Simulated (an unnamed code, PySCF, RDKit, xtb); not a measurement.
# InSiNH5Cl3: which of the isomers drawn lies lowest?

Which of a sample of isomers of InSiNH5Cl3 is the most stable in the gas at 298.15 K, and what are its properties? The sample is small against all isomers, and the most stable one of this formula need not be in it.

The funnel: GFN2-xTB relaxations, single points with a density functional, relaxations at PBE0-D4/def2-SVP, harmonic vibrations (at GFN2-xTB), and a last energy at a higher level. All values are calculated.

## (1) Candidates

Isomers were drawn by moving bonds and hydrogen atoms under normal valences; this is a sample, not all of them. O–O, O–halogen and N–halogen bonds and N–N–N chains are not drawn. That gives 9 candidates.

| label | SMILES | spin |
| --- | --- | --- |
| c059 | [SiH3][NH2+][In-]([Cl])([Cl])[Cl] | singlet |
| c451 | [NH3+][InH2-][Si](Cl)(Cl)Cl | singlet |
| c492 | [NH3+][SiH2][In-]([Cl])([Cl])[Cl] | singlet |
| c503 | Cl[Si](Cl)(Cl)[NH2+][InH3-] | singlet |
| c743 | [NH3+][In@H-]([Cl])[SiH](Cl)Cl | singlet |
| c755 | [NH3+][In-]([Cl])([Cl])[SiH2]Cl | singlet |
| c830 | [Cl][InH2-][NH2+][SiH](Cl)Cl | singlet |
| c892 | [NH3+][Si](Cl)(Cl)[InH2-][Cl] | singlet |
| c970 | [NH3+][Si@H](Cl)[InH-]([Cl])[Cl] | singlet |

Candidates are built by distance geometry, with a force field where one applies, in up to four conformers (letters a to d).

## (2) Search with GFN2-xTB

All 15 starts are relaxed the same way. One of them, c830b (drawn by moving bonds, embedded by distance geometry and UFF), in full:

Contents of start.xyz:

```xyz
11
c830b
Cl    -1.030364     0.032893     4.495871
Cl    -0.998970     1.709346     0.981207
Cl     0.256782    -0.940341    -0.824962
In     0.264755    -1.237455     2.987180
N      1.567368     0.011373     1.917336
Si     0.737086     0.692814     0.439597
H      1.292710    -2.432963     3.953848
H     -0.847751    -2.143111     1.882665
H      1.835217     0.804246     2.520622
H      2.412200    -0.508006     1.626124
H      1.634598     1.586171    -0.241312
```

Started as:

```bash
$ xtb start.xyz --gfn 2 --opt
```

The program printed, cut to the lines that bear on the results:

```text
* xtb version 6.7.1
[...]
          :  # basis functions                  59          :
[...]
          :  # electrons                        38          :
[...]
          :  Hamiltonian                  GFN2-xTB          :
[...]
          :  net charge                          0          :
          :  unpaired electrons                  0          :
[...]
   *** convergence criteria satisfied after 18 iterations ***
[...]
   *** GEOMETRY OPTIMIZATION CONVERGED AFTER 65 ITERATIONS ***
[...]
   *** convergence criteria satisfied after 3 iterations ***
[...]
         ::                     SUMMARY                     ::
         :::::::::::::::::::::::::::::::::::::::::::::::::::::
         :: total energy             -22.241306292373 Eh    ::
         :: gradient norm              0.000747085608 Eh/a0 ::
         :: HOMO-LUMO gap              4.977055323659 eV    ::
         ::.................................................::
         :: SCC energy               -22.329928187433 Eh    ::
         :: -> isotropic ES            0.050737616775 Eh    ::
         :: -> anisotropic ES         -0.004306055781 Eh    ::
         :: -> anisotropic XC         -0.005929794148 Eh    ::
         :: -> dispersion             -0.011262862143 Eh    ::
         :: repulsion energy           0.088621895060 Eh    ::
         :: add. restraining           0.000000000000 Eh    ::
         :: total charge              -0.000000000000 e     ::
         :::::::::::::::::::::::::::::::::::::::::::::::::::::
[...]
        19        2.0000           -0.4123874             -11.2216 (HOMO)
        20                         -0.2294840              -6.2446 (LUMO)
[...]
     #   Z          covCN         q      C6AA      α(0)
     1  17          0.786    -0.282   108.014    15.898
     2  17          1.551    -0.129   103.212    15.543
     3  17          0.808    -0.149   103.700    15.578
     4  49          3.352     0.069   279.739    31.557
     5   7          2.542    -0.343    28.870     7.980
     6  14          3.350     0.530   111.610    21.091
     7   1          0.908    -0.069     4.587     3.350
     8   1          0.907    -0.056     4.249     3.225
     9   1          0.860     0.227     0.980     1.551
    10   1          0.861     0.194     1.138     1.671
    11   1          0.920     0.008     2.920     2.672
[...]
     #   Z sym  total        # sym  WBO       # sym  WBO       # sym  WBO
 ---------------------------------------------------------------------------
     1  17      1.244 --     4      1.029
     2  17      1.411 --     6      0.739     4      0.495
     3  17      1.337 --     6      1.200
     4  49      3.105 --     1      1.029     8      0.746     7      0.741
                             2      0.495
     5   7      3.324 --     6      1.296    10      0.943     9      0.898
     6  14      4.165 --     5      1.296     3      1.200    11      0.862
                             2      0.739
     7   1      0.995 --     4      0.741     8      0.146
     8   1      0.995 --     4      0.746     7      0.146
     9   1      0.949 --     5      0.898
    10   1      0.962 --     5      0.943
    11   1      0.999 --     6      0.862
[...]
molecular dipole:
                 x           y           z       tot (Debye)
 q only:        1.469       0.925      -1.385
   full:        0.788       0.648      -0.775       3.257
molecular quadrupole (traceless):
[...]
          | TOTAL ENERGY              -22.241306292373 Eh   |
          | GRADIENT NORM               0.000747085608 Eh/α |
          | HOMO-LUMO GAP               4.977055323659 eV   |
           -------------------------------------------------
[...]
```

Hardware: 2 threads of Arm Neoverse V2, shared host.

## (3) The minima found

15 of the 15 relaxations converged; the search merged 2 into others by its test of bonds and energy. 13 distinct structures remain:

| label | start | SMILES after | spin | energy (kcal/mol) | note |
| --- | --- | --- | --- | --- | --- |
| c059b | drawn | [SiH3][NH2][In]([Cl])([Cl])[Cl] ‡ | singlet | 0.0 |  |
| c755a | drawn | [NH3][In]([Cl])([Cl])[SiH2][Cl] ‡ | singlet | 12.5 |  |
| c755b | drawn | [NH3][In]([Cl])([Cl])[SiH2][Cl] ‡ | singlet | 13.9 |  |
| c492a | drawn | [NH3][SiH2][In]([Cl])([Cl])[Cl] ‡ | singlet | 17.1 |  |
| c830b | drawn | [NH2][SiH]([Cl])[Cl][InH2][Cl] ‡ | singlet | 17.1 | bonds changed |
| c830a | drawn | [Cl][InH2].[NH2][SiH]([Cl])[Cl] ‡ | singlet | 25.5 | loosely bound |
| c970b | drawn | [NH3][SiH]([Cl])[InH]([Cl])[Cl] ‡ | singlet | 30.0 |  |
| c970a | drawn | [NH3][SiH]([Cl])[InH]([Cl])[Cl] ‡ | singlet | 31.7 |  |
| c743b | drawn | [NH3][InH]([Cl])[SiH]([Cl])[Cl] ‡ | singlet | 31.9 |  |
| c743a | drawn | [NH3][InH]([Cl])[SiH]([Cl])[Cl] ‡ | singlet | 32.4 |  |
| c892b | drawn | [NH3][Si]([Cl])[Cl][InH2][Cl] ‡ | singlet | 39.0 | bonds changed |
| c451a | drawn | [NH3][InH2][Si]([Cl])([Cl])[Cl] ‡ | singlet | 55.3 |  |
| c503a | drawn | [Cl][Si]([Cl])([Cl])[NH2][InH3] ‡ | singlet | 55.3 |  |

‡ marks the bonded skeleton alone, with all bonds drawn single: no Lewis structure was assigned that passes a check against the bond lengths.

## (4) Second filter: single points

A choice of the minima (the low ones first, few conformers of a pattern, up to a cap) and the lowest that fell apart get a single point at r2SCAN-D4/def2-SVP on the tight-binding geometry, and one at HF/STO-3G for comparison. Some singlets are also tried as triplets at the same geometry (label ending in t). The first, c059b:

Contents of input.yaml:

```yaml
crystal:
  periodic: [false, false, false]
  atoms:
    - {symbol: Cl, position_ang: [1.113666, -1.449544, -1.174126]}
    - {symbol: Cl, position_ang: [-0.284570, -2.798591, 2.250964]}
    - {symbol: Cl, position_ang: [2.037363, 0.401715, 2.176539]}
    - {symbol: In, position_ang: [0.667608, -1.073791, 1.062645]}
    - {symbol: N, position_ang: [-1.246210, 0.304743, 0.597148]}
    - {symbol: Si, position_ang: [-2.156476, 0.993856, 1.961015]}
    - {symbol: H, position_ang: [-1.199500, 1.843558, 2.663967]}
    - {symbol: H, position_ang: [-2.646911, -0.159320, 2.710375]}
    - {symbol: H, position_ang: [-3.251499, 1.771426, 1.366361]}
    - {symbol: H, position_ang: [-0.848721, 1.009901, -0.016449]}
    - {symbol: H, position_ang: [-1.805165, -0.308835, 0.011546]}
basis:
  gaussian:
    orbitals: def2-SVP
hamiltonian:
  xc: {name: r2SCAN}
  dispersion: d4
scf:
  lower_state_search: off
output:
  orbitals: {seedname: orbitals}
```

Started as:

```bash
$ dft run input.yaml --threads 2 --pin off --max-ram 6090MiB --events-out events.jsonl --progress --plain --runs-dir runs
```

The program printed, cut to the lines that bear on the results:

```text
Warning: RAYON_NUM_THREADS=2 ignored (pool sized by the plan → 2); use --threads N
Functional definition: r2SCAN
  name "r2SCAN"
[...]
1559 factors; their error is unknown
[...]
mean field -52178.97071724 eV, -1917.5418056818 hartree, gradient 6.8e-6 eV, S^2 0.000000; 0 other end points of the search recorded, 0 dependent functions left out
reference -52178.97073352 eV, -1917.5418062803 hartree; 49, 49 occupied and 88, 88 virtual orbitals, 1559 factors
Total energy: -52179.06779174 eV, -1917.5453731039 hartree
Checks for a lower state left out: stability, starts, cluster_reference, orbital_swaps, neighbouring_geometries, increment
```

Run time: 3.6 s. Hardware: 2 threads of Arm Neoverse V2, shared host; peak memory 0.19 GiB.

Relative energies in kcal/mol, each column from its lowest structure that stays in one piece:

| label | SMILES | spin | GFN2-xTB | HF/STO-3G | r2SCAN-D4/def2-SVP |
| --- | --- | --- | --- | --- | --- |
| c059b | [SiH3][NH2][In]([Cl])([Cl])[Cl] ‡ | singlet | 0.0 | 0.0 | 0.0 |
| c755a | [NH3][In]([Cl])([Cl])[SiH2][Cl] ‡ | singlet | 12.5 | 30.5 | 2.3 |
| c755b | [NH3][In]([Cl])([Cl])[SiH2][Cl] ‡ | singlet | 13.9 | 35.9 | 4.5 |
| c492a | [NH3][SiH2][In]([Cl])([Cl])[Cl] ‡ | singlet | 17.1 | 29.3 | 5.8 |
| c830a | [Cl][InH2].[NH2][SiH]([Cl])[Cl] ‡ | singlet | 25.5 | 83.1 | 22.4 |
| c830b | [NH2][SiH]([Cl])[Cl][InH2][Cl] ‡ | singlet | 17.1 | 86.5 | 23.8 |
| c755at | [NH3][In]([Cl])([Cl])[SiH2][Cl] ‡ | triplet | – | – | 110.0 |
| c059bt | [SiH3][NH2][In]([Cl])([Cl])[Cl] ‡ | triplet | – | – | 121.8 |

‡ marks the bonded skeleton alone, with all bonds drawn single: no Lewis structure was assigned that passes a check against the bond lengths.

## (5) A second relaxation of flagged starts

The search flagged some starts as rearranged, broken or without a Lewis structure after GFN2-xTB; these are relaxed at r2SCAN-D4/def2-SVP instead (label ending in r). The first, c892ar:

Contents of input.yaml:

```yaml
crystal:
  periodic: [false, false, false]
  atoms:
    - {symbol: Cl, position_ang: [-1.556436, 3.650117, 0.035516]}
    - {symbol: Cl, position_ang: [1.484453, 2.299823, 0.746912]}
    - {symbol: Cl, position_ang: [-1.546743, -1.332601, -2.032635]}
    - {symbol: In, position_ang: [-1.427417, -0.111831, 0.028326]}
    - {symbol: "N", position_ang: [0.190349, 2.227879, -2.152101]}
    - {symbol: Si, position_ang: [-0.245787, 2.115709, -0.446320]}
    - {symbol: H, position_ang: [0.664280, 3.119148, -2.346191]}
    - {symbol: H, position_ang: [0.866151, 1.430994, -2.372995]}
    - {symbol: H, position_ang: [-0.641755, 2.094298, -2.770959]}
    - {symbol: H, position_ang: [-0.426909, -1.075400, 1.237892]}
    - {symbol: H, position_ang: [-3.096296, 0.171947, 0.647612]}
basis:
  gaussian:
    orbitals: def2-SVP
relax:
  f_tol: 0.01
scf:
  lower_state_search: off
output: {orbitals: {seedname: orbitals}}
hamiltonian:
  xc: {name: r2SCAN}
  dispersion: d4
```

Started as:

```bash
$ dft run input.yaml --threads 2 --pin off --max-ram 6090MiB --events-out events.jsonl --progress --plain --runs-dir runs
```

The program printed, cut to the lines that bear on the results:

```text
Warning: RAYON_NUM_THREADS=2 ignored (pool sized by the plan → 2); use --threads N
[...]
Functional definition: r2SCAN
  name "r2SCAN"
[...]
1559 factors; their error is unknown
[...]
mean field -52176.58540471 eV, -1917.4541470631 hartree, gradient 2.4e-6 eV, S^2 0.000000; 0 other end points of the search recorded, 0 dependent functions left out
[...]
reference -52176.58541999 eV, -1917.4541476246 hartree; 49, 49 occupied and 88, 88 virtual orbitals, 1559 factors
relax step   1: F+E_penalty+E_count = -52176.68342941 eV  Δ(F+E_penalty+E_count) = +0.000e0 eV  max|allowed force component| = 4.131e0 eV/Å  Δτ_max = 0.0000 Å  (17 SCF iters, accepted)
[...]
relax step   7: F+E_penalty+E_count = -52178.13751702 eV  Δ(F+E_penalty+E_count) = -8.975e-3 eV  max|allowed force component| = 2.574e-1 eV/Å  Δτ_max = 0.0848 Å  (19 SCF iters, accepted)
[...]
Atom 2 at    -1.803226    -0.231222    -2.284421 Å, force    -0.002852     0.001630    -0.007497 eV/Å
Atom 3 at    -1.569359    -0.211186     0.230067 Å, force     0.004575    -0.001347     0.000981 eV/Å
Atom 4 at     0.283975     1.951946    -1.982434 Å, force    -0.006842    -0.006120    -0.005157 eV/Å
Atom 5 at    -0.328743     2.137856    -0.155538 Å, force     0.002553     0.008924     0.001322 eV/Å
Atom 6 at     0.260002     2.829922    -2.511176 Å, force     0.002200     0.006675     0.002939 eV/Å
Atom 7 at     1.231008     1.563546    -2.036760 Å, force    -0.000900    -0.002351     0.001276 eV/Å
Atom 8 at    -0.387098     1.249323    -2.411323 Å, force     0.004953    -0.000126     0.004493 eV/Å
Atom 9 at    -0.354077    -1.373784     0.604073 Å, force     0.002842    -0.003179     0.004958 eV/Å
Atom 10 at    -3.129466     0.037539     0.898267 Å, force    -0.000488     0.002756     0.000327 eV/Å
Dipole moment:     0.752017     0.491151    -0.426193 e Å
Checks for a lower state left out: stability, starts, cluster_reference, orbital_swaps, neighbouring_geometries, increment
```

It took 2 min on 2 threads of Arm Neoverse V2, shared host; peak memory 0.21 GiB.

Energies at r2SCAN-D4/def2-SVP after that relaxation, from the lowest structure of the screen (which was not relaxed at this level):

| label | SMILES | spin | energy (kcal/mol) |
| --- | --- | --- | --- |
| c892ar | [NH3][Si]([Cl])([Cl])[InH2][Cl] ‡ | singlet | 19.3 |

‡ marks the bonded skeleton alone, with all bonds drawn single: no Lewis structure was assigned that passes a check against the bond lengths.

## (6) Refinement at PBE0-D4/def2-SVP

4 candidates are relaxed at PBE0-D4/def2-SVP (chosen among the lowest in one piece). The first, c059b:

Contents of input.yaml:

```yaml
crystal:
  periodic: [false, false, false]
  atoms:
    - {symbol: Cl, position_ang: [1.113666, -1.449544, -1.174126]}
    - {symbol: Cl, position_ang: [-0.284570, -2.798591, 2.250964]}
    - {symbol: Cl, position_ang: [2.037363, 0.401715, 2.176539]}
    - {symbol: In, position_ang: [0.667608, -1.073791, 1.062645]}
    - {symbol: "N", position_ang: [-1.246210, 0.304743, 0.597148]}
    - {symbol: Si, position_ang: [-2.156476, 0.993856, 1.961015]}
    - {symbol: H, position_ang: [-1.199500, 1.843558, 2.663967]}
    - {symbol: H, position_ang: [-2.646911, -0.159320, 2.710375]}
    - {symbol: H, position_ang: [-3.251499, 1.771426, 1.366361]}
    - {symbol: H, position_ang: [-0.848721, 1.009901, -0.016449]}
    - {symbol: H, position_ang: [-1.805165, -0.308835, 0.011546]}
basis:
  gaussian:
    orbitals: def2-SVP
relax:
  f_tol: 0.006
scf:
  lower_state_search: off
hamiltonian:
  xc: {name: PBE0}
  dispersion: d4
```

Started as:

```bash
$ dft run input.yaml --threads 2 --pin off --max-ram 6090MiB --events-out events.jsonl --progress --plain --runs-dir runs
```

The program printed, cut to the lines that bear on the results:

```text
Warning: RAYON_NUM_THREADS=2 ignored (pool sized by the plan → 2); use --threads N
[...]
Functional definition: PBE0
  name "PBE0"
[...]
1472 factors; integrals over basis functions are off by at most 3.1e-4 eV
[...]
mean field -52163.39253479 eV, -1916.9693180361 hartree, gradient 7.6e-6 eV, S^2 0.000000; 0 other end points of the search recorded, 0 dependent functions left out
[...]
reference -52163.39257458 eV, -1916.9693194983 hartree; 49, 49 occupied and 88, 88 virtual orbitals, 1472 factors
relax step   1: F+E_penalty+E_count = -52163.72291046 eV  Δ(F+E_penalty+E_count) = +0.000e0 eV  max|allowed force component| = 7.685e-1 eV/Å  Δτ_max = 0.0000 Å  (14 SCF iters, accepted)
[...]
relax step   3: F+E_penalty+E_count = -52163.83828696 eV  Δ(F+E_penalty+E_count) = -1.238e-2 eV  max|allowed force component| = 1.164e-1 eV/Å  Δτ_max = 0.0468 Å  (19 SCF iters, accepted)
[...]
Atom 2 at     1.904511     0.536860     2.201482 Å, force     0.000100     0.000405     0.000227 eV/Å
Atom 3 at     0.617597    -1.037970     1.026369 Å, force    -0.000278     0.000186    -0.001668 eV/Å
Atom 4 at    -1.213967     0.279208     0.538261 Å, force    -0.000206    -0.000021    -0.005477 eV/Å
Atom 5 at    -2.101986     0.954657     1.965279 Å, force    -0.000839     0.000604     0.002203 eV/Å
Atom 6 at    -1.116782     1.785596     2.699355 Å, force     0.000217     0.000202    -0.000057 eV/Å
Atom 7 at    -2.567996    -0.217980     2.744821 Å, force    -0.000245    -0.000261    -0.000075 eV/Å
Atom 8 at    -3.248164     1.773808     1.478075 Å, force     0.000040     0.000010    -0.000006 eV/Å
Atom 9 at    -0.847667     1.010097    -0.077448 Å, force    -0.001060    -0.002633     0.001996 eV/Å
Atom 10 at    -1.807348    -0.313429    -0.048386 Å, force     0.002224     0.001924     0.002044 eV/Å
Dipole moment:    -1.018540     0.733990    -0.201902 e Å
Checks for a lower state left out: stability, starts, cluster_reference, orbital_swaps, neighbouring_geometries, increment
```

Wall time 38 s (2 threads of Arm Neoverse V2, shared host); peak memory 0.35 GiB.

Energy change by step (eV): 0.0000, -0.1030, -0.1154, -0.1190, -0.1159, -0.1206, -0.1211, -0.1213, -0.1214.

After the run. Bond lengths: Cl1–In4 2.350 Å, Cl2–In4 2.349 Å, Cl3–In4 2.349 Å, In4–N5 2.308 Å, N5–Si6 1.811 Å, Si6–H7 1.483 Å, Si6–H8 1.483 Å, Si6–H9 1.491 Å, N5–H10 1.023 Å, N5–H11 1.023 Å. Some angles: Cl1–In4–Cl2 118.1°, Cl1–In4–Cl3 118.2°, Cl1–In4–N5 96.8°, Cl2–In4–Cl3 117.5°, Cl2–In4–N5 99.1°, Cl3–In4–N5 99.1°, In4–N5–Si6 115.8°, In4–N5–H10 104.5°, In4–N5–H11 104.5°, Si6–N5–H10 112.5°.

## (7) The relaxed candidates

| label | spin | r2SCAN-D4/def2-SVP (kcal/mol) | PBE0-D4/def2-SVP, relaxed (kcal/mol) | time | note |
| --- | --- | --- | --- | --- | --- |
| c755b | singlet | 4.5 | 0.0 | 2.6 min | same minimum as c755a |
| c755a | singlet | 2.3 | 0.0 | 89 s |  |
| c059b | singlet | 0.0 | 1.8 | 38 s |  |
| c492a | singlet | 5.8 | 5.7 | 37 s |  |

c755b: Bond lengths: Cl1–In4 2.375 Å, Cl2–In4 2.375 Å, In4–N5 2.311 Å, Cl3–Si6 2.110 Å, In4–Si6 2.563 Å, N5–H7 1.022 Å, N5–H8 1.021 Å, N5–H9 1.021 Å, Si6–H10 1.491 Å, Si6–H11 1.491 Å. Some angles: Cl1–In4–Cl2 112.3°, Cl1–In4–N5 94.4°, Cl1–In4–Si6 121.9°, Cl2–In4–N5 94.4°, Cl2–In4–Si6 122.0°, N5–In4–Si6 100.1°, Cl3–Si6–In4 102.6°, In4–N5–H7 111.4°, In4–N5–H8 109.3°, In4–N5–H9 109.3°.

c755a: Bond lengths: Cl1–In4 2.375 Å, Cl2–In4 2.375 Å, In4–N5 2.311 Å, Cl3–Si6 2.110 Å, In4–Si6 2.563 Å, N5–H7 1.021 Å, N5–H8 1.021 Å, N5–H9 1.022 Å, Si6–H10 1.491 Å, Si6–H11 1.491 Å. Some angles: Cl1–In4–Cl2 112.4°, Cl1–In4–N5 94.3°, Cl1–In4–Si6 121.8°, Cl2–In4–N5 94.6°, Cl2–In4–Si6 122.1°, N5–In4–Si6 100.1°, Cl3–Si6–In4 102.6°, In4–N5–H7 109.4°, In4–N5–H8 109.1°, In4–N5–H9 111.4°.

c059b: Bond lengths: Cl1–In4 2.350 Å, Cl2–In4 2.349 Å, Cl3–In4 2.349 Å, In4–N5 2.308 Å, N5–Si6 1.811 Å, Si6–H7 1.483 Å, Si6–H8 1.483 Å, Si6–H9 1.491 Å, N5–H10 1.023 Å, N5–H11 1.023 Å. Some angles: Cl1–In4–Cl2 118.1°, Cl1–In4–Cl3 118.2°, Cl1–In4–N5 96.8°, Cl2–In4–Cl3 117.5°, Cl2–In4–N5 99.1°, Cl3–In4–N5 99.1°, In4–N5–Si6 115.8°, In4–N5–H10 104.5°, In4–N5–H11 104.5°, Si6–N5–H10 112.5°.

c492a: Bond lengths: Cl1–In4 2.337 Å, Cl2–In4 2.446 Å, Cl3–In4 2.446 Å, In4–Si6 2.578 Å, N5–Si6 1.913 Å, N5–H7 1.022 Å, N5–H8 1.040 Å, N5–H9 1.040 Å, Si6–H10 1.493 Å, Si6–H11 1.493 Å. Some angles: Cl1–In4–Cl2 117.1°, Cl1–In4–Cl3 117.1°, Cl1–In4–Si6 134.5°, Cl2–In4–Cl3 101.5°, Cl2–In4–Si6 89.7°, Cl3–In4–Si6 89.7°, In4–Si6–N5 88.7°, In4–Si6–H10 124.0°, In4–Si6–H11 124.0°, N5–Si6–H10 100.8°.

## (8) Are they minima? Harmonic frequencies

The lowest few go on as finalists. In this search the thermal terms come from GFN2-xTB at its own nearest minimum. The first, c059b:

Contents of start.xyz:

```xyz
11
c059b
Cl     1.213803    -1.521698    -1.194394
Cl    -0.452417    -2.714030     2.276570
Cl     1.904511     0.536860     2.201482
In     0.617597    -1.037970     1.026369
N     -1.213967     0.279208     0.538261
Si    -2.101986     0.954657     1.965279
H     -1.116782     1.785596     2.699355
H     -2.567996    -0.217980     2.744821
H     -3.248164     1.773808     1.478075
H     -0.847667     1.010097    -0.077448
H     -1.807348    -0.313429    -0.048386
```

Started as:

```bash
$ xtb start.xyz --gfn 2 --ohess tight
```

The program printed, cut to the lines that bear on the results:

```text
* xtb version 6.7.1
[...]
          :  # basis functions                  59          :
[...]
          :  # electrons                        38          :
[...]
          :  Hamiltonian                  GFN2-xTB          :
[...]
          :  net charge                          0          :
          :  unpaired electrons                  0          :
[...]
   *** convergence criteria satisfied after 16 iterations ***
[...]
   *** GEOMETRY OPTIMIZATION CONVERGED AFTER 10 ITERATIONS ***
[...]
   *** convergence criteria satisfied after 3 iterations ***
[...]
         ::                     SUMMARY                     ::
         :::::::::::::::::::::::::::::::::::::::::::::::::::::
         :: total energy             -22.268614828136 Eh    ::
         :: gradient norm              0.000044404381 Eh/a0 ::
         :: HOMO-LUMO gap              3.775446410104 eV    ::
         ::.................................................::
         :: SCC energy               -22.350443957944 Eh    ::
         :: -> isotropic ES            0.049409029480 Eh    ::
         :: -> anisotropic ES          0.001800288812 Eh    ::
         :: -> anisotropic XC          0.001237111740 Eh    ::
         :: -> dispersion             -0.010784997911 Eh    ::
         :: repulsion energy           0.081829129809 Eh    ::
         :: add. restraining           0.000000000000 Eh    ::
         :: total charge              -0.000000000000 e     ::
         :::::::::::::::::::::::::::::::::::::::::::::::::::::
[...]
        19        2.0000           -0.4224594             -11.4957 (HOMO)
        20                         -0.2837143              -7.7203 (LUMO)
[...]
molecular dipole:
                 x           y           z       tot (Debye)
 q only:       -2.220       1.614       0.192
   full:       -1.805       1.305      -0.149       5.675
molecular quadrupole (traceless):
[...]
          | TOTAL ENERGY              -22.268614828154 Eh   |
          | TOTAL ENTHALPY            -22.203126805565 Eh   |
          | TOTAL FREE ENERGY         -22.257452576776 Eh   |
          | GRADIENT NORM               0.000044375350 Eh/α |
[...]
```

(Continued in part 2 of 2.)
